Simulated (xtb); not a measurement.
# doublet C5H4FLi+: levels of theory compared

We compute a comparison of 3 runs (GFN2-xTB, GFN0-xTB, GFN1-xTB) of doublet C5H4FLi+. 

Program for the calculation: xtb 6.7.1.

6 further runs of the same task are left out: 6 set aside as unsound or not needed.

**1. Starting point**

C5H4FLi+: 11 atoms, total charge +1, spin state doublet. As SMILES of the parent species, `F[C]12[CH]3[CH]4[CH]5[CH]1[Li]4532`. The shape comes from GFN2-xTB, which is rough for such elements, and wasn't checked as a minimum. That shape belongs to the parent species and isn't relaxed for this state.

Bond lengths: F1–C2 1.321 Å, C2–C3 1.413 Å, C3–C4 1.364 Å, C4–C5 1.450 Å, C2–C6 1.413 Å, C5–C6 1.364 Å, C2–Li7 2.315 Å, C5–Li7 2.307 Å, C3–H8 1.072 Å, C4–H9 1.074 Å, C5–H10 1.074 Å, C6–H11 1.073 Å. Some angles: F1–C2–C3 124.9°, F1–C2–C6 124.9°, F1–C2–Li7 122.0°, C3–C2–C6 110.3°, C3–C2–Li7 72.6°, C6–C2–Li7 72.6°, C2–C3–C4 106.3°, C3–C4–C5 108.6°, C4–C5–C6 108.6°, C4–C5–Li7 71.7°.

**2. Energy and forces at GFN2-xTB (run 1)**

Contents of input.inp:

```
$chrg 1
$spin 1
$end
```

Contents of in.coord:

```
$coord angs
    -1.5859800    -1.7274800    -0.7726700  F
    -0.7970800    -0.7689400    -0.3198900  C
    -0.0717400    -0.8248700     0.8917900  C
     0.5758900     0.3703100     1.0052300  C
     0.2664400     1.1757200    -0.1602100  C
    -0.5671100     0.4634600    -0.9719400  C
     1.4540500    -0.6768500    -0.8538300  Li
    -0.0872900    -1.6420100     1.5861500  H
     1.1982400     0.6904100     1.8193600  H
     0.6288800     2.1727600    -0.3255900  H
    -1.0143100     0.7674800    -1.8984000  H
$end
```

On the command line:

```
$ xtb in.coord --gfn2 -I input.inp --json --grad > xtb.out 2> xtb.err
```

Output:

```text
* xtb version 6.7.1
[...]
          :  # basis functions                  32          :
[...]
          :  # electrons                        31          :
[...]
          :  Hamiltonian                  GFN2-xTB          :
[...]
          :  net charge                          1          :
          :  unpaired electrons                  1          :
[...]
   *** convergence criteria satisfied after 11 iterations ***
[...]
         ::                     SUMMARY                     ::
         :::::::::::::::::::::::::::::::::::::::::::::::::::::
         :: total energy             -17.264511605558 Eh    ::
         :: gradient norm              0.032950438763 Eh/a0 ::
         :: HOMO-LUMO gap              2.828775963929 eV    ::
         ::.................................................::
         :: SCC energy               -17.518854263102 Eh    ::
         :: -> isotropic ES            0.137560128037 Eh    ::
         :: -> anisotropic ES         -0.005810413730 Eh    ::
         :: -> anisotropic XC          0.005071036059 Eh    ::
         :: -> dispersion             -0.005017831848 Eh    ::
         :: repulsion energy           0.254342657544 Eh    ::
         :: add. restraining           0.000000000000 Eh    ::
         :: total charge               1.000000000000 e     ::
         :::::::::::::::::::::::::::::::::::::::::::::::::::::
[...]
        16        1.0000           -0.5702732             -15.5179 (HOMO)
        17                         -0.4663176             -12.6891 (LUMO)
[...]
     #   Z          covCN         q      C6AA      α(0)
     1   9 F        0.785    -0.093    10.187     3.770
     2   6 C        3.651     0.173    18.103     6.111
     3   6 C        3.664    -0.101    22.723     6.838
     4   6 C        3.745    -0.057    21.666     6.640
     5   6 C        3.745    -0.057    21.665     6.640
     6   6 C        3.663    -0.101    22.724     6.838
     7   3 Li       3.367     0.748     5.191     4.184
     8   1 H        0.926     0.121     1.602     1.979
     9   1 H        0.926     0.122     1.594     1.974
    10   1 H        0.926     0.122     1.594     1.974
    11   1 H        0.926     0.121     1.602     1.979
[...]
     #   Z sym  total        # sym  WBO       # sym  WBO       # sym  WBO
 ---------------------------------------------------------------------------
     1   9 F    1.301 --     2 C    1.107
     2   6 C    3.766 --     6 C    1.215     3 C    1.214     1 F    1.107
     3   6 C    3.975 --     4 C    1.575     2 C    1.214     8 H    0.939
     4   6 C    3.933 --     3 C    1.575     5 C    1.151     9 H    0.940
     5   6 C    3.932 --     6 C    1.574     4 C    1.151    10 H    0.940
     6   6 C    3.975 --     5 C    1.574     2 C    1.215    11 H    0.939
     7   3 Li   0.484
     8   1 H    0.985 --     3 C    0.939
     9   1 H    0.985 --     4 C    0.940
    10   1 H    0.985 --     5 C    0.940
    11   1 H    0.985 --     6 C    0.939
 ---------------------------------------------------------------------------
[...]
molecular dipole:
                 x           y           z       tot (Debye)
 q only:        2.274      -0.540      -0.977
   full:        2.424      -0.714      -1.137       7.042
molecular quadrupole (traceless):
[...]
          | TOTAL ENERGY              -17.264511605558 Eh   |
          | GRADIENT NORM               0.032950438763 Eh/α |
          | HOMO-LUMO GAP               2.828775963929 eV   |
           -------------------------------------------------
[...]
```

Standard error:

```text
normal termination of xtb
```

It took 0.035 s on 1 thread of Intel Xeon Platinum 8375C at 2.90GHz (Ice Lake), shared host.

**3. Energy and forces at GFN0-xTB (run 2)**

Contents of .CHRG:

```
1
```

Contents of .UHF:

```
1
```

Contents of struc.tmol:

```
$coord
     -2.997067839134     -3.264464085769     -1.460134684715  f
     -1.506262899417     -1.453086006270     -0.604504490007  c
     -0.135568952181     -1.558778388420      1.685238860680  c
      1.088274377911      0.699784481210      1.899609392258  c
      0.503498628645      2.221788799245     -0.302753022426  c
     -1.071682582537      0.875812469719     -1.836700409569  c
      2.747756271512     -1.279061127453     -1.613504856989  li
     -0.164954193419     -3.102949193897      2.997389092575  h
      2.264345431572      1.304685813703      3.438092122099  h
      1.188410965255      4.105921334542     -0.615275928917  h
     -1.916768105469      1.450327006128     -3.587456074990  h
$end
```

On the command line:

```
$ xtb struc.tmol --json --grad --gfn0 | tee run.log
```

Output, cut to the lines that bear on the results:

```text
* xtb version 6.7.1
[...]
[WARNING] Please study the warnings concerning your input carefully
-1- prog_main_parseArguments: The use of '--gfn0' is discouraged, please use '--gfn 0' next time
########################################################################
[...]
          :  # basis functions                  36          :
[...]
          :  # electrons                        31          :
[...]
 Zeroth order Hamiltonian       ...        0 min,  0.000 sec ( 11.696%)
[...]
         ::                     SUMMARY                     ::
         :::::::::::::::::::::::::::::::::::::::::::::::::::::
         :: total energy             -15.313730374919 Eh    ::
         :: gradient norm              0.037183440460 Eh/a0 ::
         :: HOMO-LUMO gap              4.363886720138 eV    ::
         ::.................................................::
         :: H0 energy                -16.783498577515 Eh    ::
         :: repulsion energy           0.257726728991 Eh    ::
         :: electrostat energy         1.225619504095 Eh    ::
         :: -> Gsolv                   0.000000000000 Eh    ::
         ::    -> Gsasa                0.000000000000 Eh    ::
         ::    -> Gshift               0.000000000000 Eh    ::
         :: dispersion energy         -0.002370081594 Eh    ::
         :: short-range corr.         -0.011207948897 Eh    ::
         :: add. restraining           0.000000000000 Eh    ::
         :: total charge               1.000000000000 e     ::
         :::::::::::::::::::::::::::::::::::::::::::::::::::::
[...]
        16        1.0000           -0.3863377             -10.5128 (HOMO)
        17                         -0.2259678              -6.1489 (LUMO)
[...]
          | TOTAL ENERGY              -15.313730374919 Eh   |
          | GRADIENT NORM               0.037183440460 Eh/α |
          | HOMO-LUMO GAP               4.363886720138 eV   |
           -------------------------------------------------
[...]
```

Standard error:

```text
normal termination of xtb
```

Run time: 0.031 s. Hardware: 1 thread of Intel Xeon Platinum 8375C at 2.90GHz (Ice Lake), shared host.

**4. Energy and forces at GFN1-xTB (run 3)**

input.inp is that of step 2.

Contents of struc.xyz:

```xyz
11

F     -1.58598000    -1.72748000    -0.77267000
C     -0.79708000    -0.76894000    -0.31989000
C     -0.07174000    -0.82487000     0.89179000
C      0.57589000     0.37031000     1.00523000
C      0.26644000     1.17572000    -0.16021000
C     -0.56711000     0.46346000    -0.97194000
Li     1.45405000    -0.67685000    -0.85383000
H     -0.08729000    -1.64201000     1.58615000
H      1.19824000     0.69041000     1.81936000
H      0.62888000     2.17276000    -0.32559000
H     -1.01431000     0.76748000    -1.89840000
```

On the command line:

```
$ xtb struc.xyz -I input.inp --grad --gfn 1 > struc.out 2> xtb.err
```

Output:

```text
* xtb version 6.7.1
[...]
          :  # basis functions                  36          :
[...]
          :  # electrons                        31          :
[...]
          :  Hamiltonian                  GFN1-xTB          :
[...]
          :  net charge                          1          :
          :  unpaired electrons                  1          :
[...]
   *** convergence criteria satisfied after 10 iterations ***
[...]
         ::                     SUMMARY                     ::
         :::::::::::::::::::::::::::::::::::::::::::::::::::::
         :: total energy             -17.695240811071 Eh    ::
         :: gradient norm              0.043013789210 Eh/a0 ::
         :: HOMO-LUMO gap              3.430166080415 eV    ::
         ::.................................................::
         :: SCC energy               -17.932101190257 Eh    ::
         :: -> electrostatic           0.122041966240 Eh    ::
         :: repulsion energy           0.240557348956 Eh    ::
         :: dispersion energy         -0.003696969770 Eh    ::
         :: halogen bond corr.         0.000000000000 Eh    ::
         :: add. restraining           0.000000000000 Eh    ::
         :: total charge               1.000000000000 e     ::
         :::::::::::::::::::::::::::::::::::::::::::::::::::::
[...]
        16        1.0000           -0.5983440             -16.2818 (HOMO)
        17                         -0.4722877             -12.8516 (LUMO)
[...]
     #   Z sym  total        # sym  WBO       # sym  WBO       # sym  WBO
 ---------------------------------------------------------------------------
     1   9 F    1.234 --     2 C    1.063
     2   6 C    3.735 --     6 C    1.207     3 C    1.207     1 F    1.063
     3   6 C    3.978 --     4 C    1.563     2 C    1.207     8 H    0.934
                             7 Li   0.126
     4   6 C    3.939 --     3 C    1.563     5 C    1.154     9 H    0.940
                             7 Li   0.115
     5   6 C    3.938 --     6 C    1.563     4 C    1.154    10 H    0.940
                             7 Li   0.115
     6   6 C    3.978 --     5 C    1.563     2 C    1.207    11 H    0.934
                             7 Li   0.126
     7   3 Li   0.681 --     6 C    0.126     3 C    0.126     5 C    0.115
                             4 C    0.115
     8   1 H    0.982 --     3 C    0.934
[...]
          | TOTAL ENERGY              -17.695240811071 Eh   |
          | GRADIENT NORM               0.043013789210 Eh/α |
          | HOMO-LUMO GAP               3.430166080415 eV   |
           -------------------------------------------------
[...]
```

Standard error:

```text
normal termination of xtb
```

Run time: 0.034 s. Hardware: 1 thread of Intel Xeon Platinum 8375C at 2.90GHz (Ice Lake), shared host.

**5. Overview of the runs**

```tsv
run	level	energy (Eh)	HOMO energy (eV)	LUMO energy (eV)	dispersion energy (kJ/mol)	wall time
1	GFN2-xTB	-17.264512	-15.52	-12.69	-13.17	0.035 s
2	GFN0-xTB	-15.313730	-10.51	-6.15	-6.22	0.031 s
3	GFN1-xTB	-17.695241	-16.28	-12.85	-9.71	0.034 s
```

**6. Outcome**

| quantity | value |
| --- | --- |
| run 3: total energy | -17.69524 Eh |
| run 3: HOMO energy (partly filled) | -16.28 eV |
| run 3: LUMO energy | -12.85 eV |
| run 3: dispersion energy | -9.71 kJ/mol |
| run 3: largest force on an atom | 1.354 eV/Å |

Force-field and semi-empirical energies have zeros of their own, so their totals don't compare. All runs together took 0.1 s, the longest 0.035 s.
